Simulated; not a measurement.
# GeH (quartet): inputs that go wrong at distance Ge1–H2 = 3.396 Å

2 inputs are run for GeH (quartet) as typed; the log has to tell whether the result can be used and what must change.

The runs use an electronic-structure code, Gaussian basis; the settings change from run to run.

18 further runs of the same task are left out: 2 for a mislabelled method, 10 that didn't finish, 6 set aside as unsound or not needed.

**1. The geometry**

The geometry derives from a PBE0/def2-TZVP stationary point (not a proven minimum). One bond is set to the value named and the two fragments are kept rigid. No spin-orbit coupling is included. 

2 atoms, charge 0, spin multiplicity 4.

Atoms are counted from 1 here; the program's logs count them from 0.

No contacts short enough for the rule that draws bonds.

**2. Input 1**

in.yaml

```yaml
crystal:
  periodic: [false, false, false]
  atoms:
    - {symbol: Ge, position_ang: [0.000000, 0.000000, 0.000000]}
    - {symbol: H, position_ang: [0.000000, 0.000000, 3.396000]}
basis:
  gaussian: {orbitals: 6-31G}
magnetization: {spin_polarized: false, initial_magnetization: 3}
correlation: {active_space: {window: {electrons: 5, orbitals: 5}, states: [{multiplicity: 4, weights: []}]}}
```

Launch:

```
$ dft run in.yaml --threads 1 --pin off --events-out ev --progress --plain --max-ram 2393MiB
```

Standard output:

```text
Error: set 0 has no weights, but each of its states needs one positive weight
```

Run time: 0.03 s. Hardware: 1 thread of AMD EPYC 9R14, shared host.

Diagnosis: The run was refused. The list of states asked for (weights, spin or count) can't be met. Cure: mend what the message names.

**3. Input 2**

in.yaml

```yaml
crystal:
  periodic: [false, false, false]
  atoms:
    - {symbol: Ge, position_ang: [0.000000, 0.000000, 0.000000]}
    - {symbol: H, position_ang: [0.000000, 0.000000, 3.396000]}
basis:
  gaussian: {orbitals: cc-pVTZ-DK, fitting: {mean_field: def2-universal-jkfit}}
magnetization: {spin_polarized: false, initial_magnetization: 3}
hamiltonian: {xc: r2scan}
correlation: {method: fic_mrcisd_q, electrons: valence, active_space: {window: {electrons: 5, orbitals: 5}}}
```

Launched as before.

Standard output:

```text
Error: invalid value for `correlation.active_space`: it starts from restricted Hartree–Fock orbitals; set hamiltonian.xc: hf without magnetization.spin_polarized
```

Run time: 0.03 s. Hardware: 1 thread of AMD EPYC 9R14, shared host.

Diagnosis: The run was refused. An active space is asked on a functional's orbitals. To mend it, start from Hartree-Fock.

**4. How the runs ended**

| input | level | ended | cause | time |
| --- | --- | --- | --- | --- |
| 1 | CASSCF(5,5)/6-31G | refused | the list of states asked for (weights, spin or count) can't be met | 0.03 s |
| 2 | MRCISD+Q(5,5)/cc-pVTZ-DK | refused | an active space is asked on a functional's orbitals | 0.03 s |

2 refused.
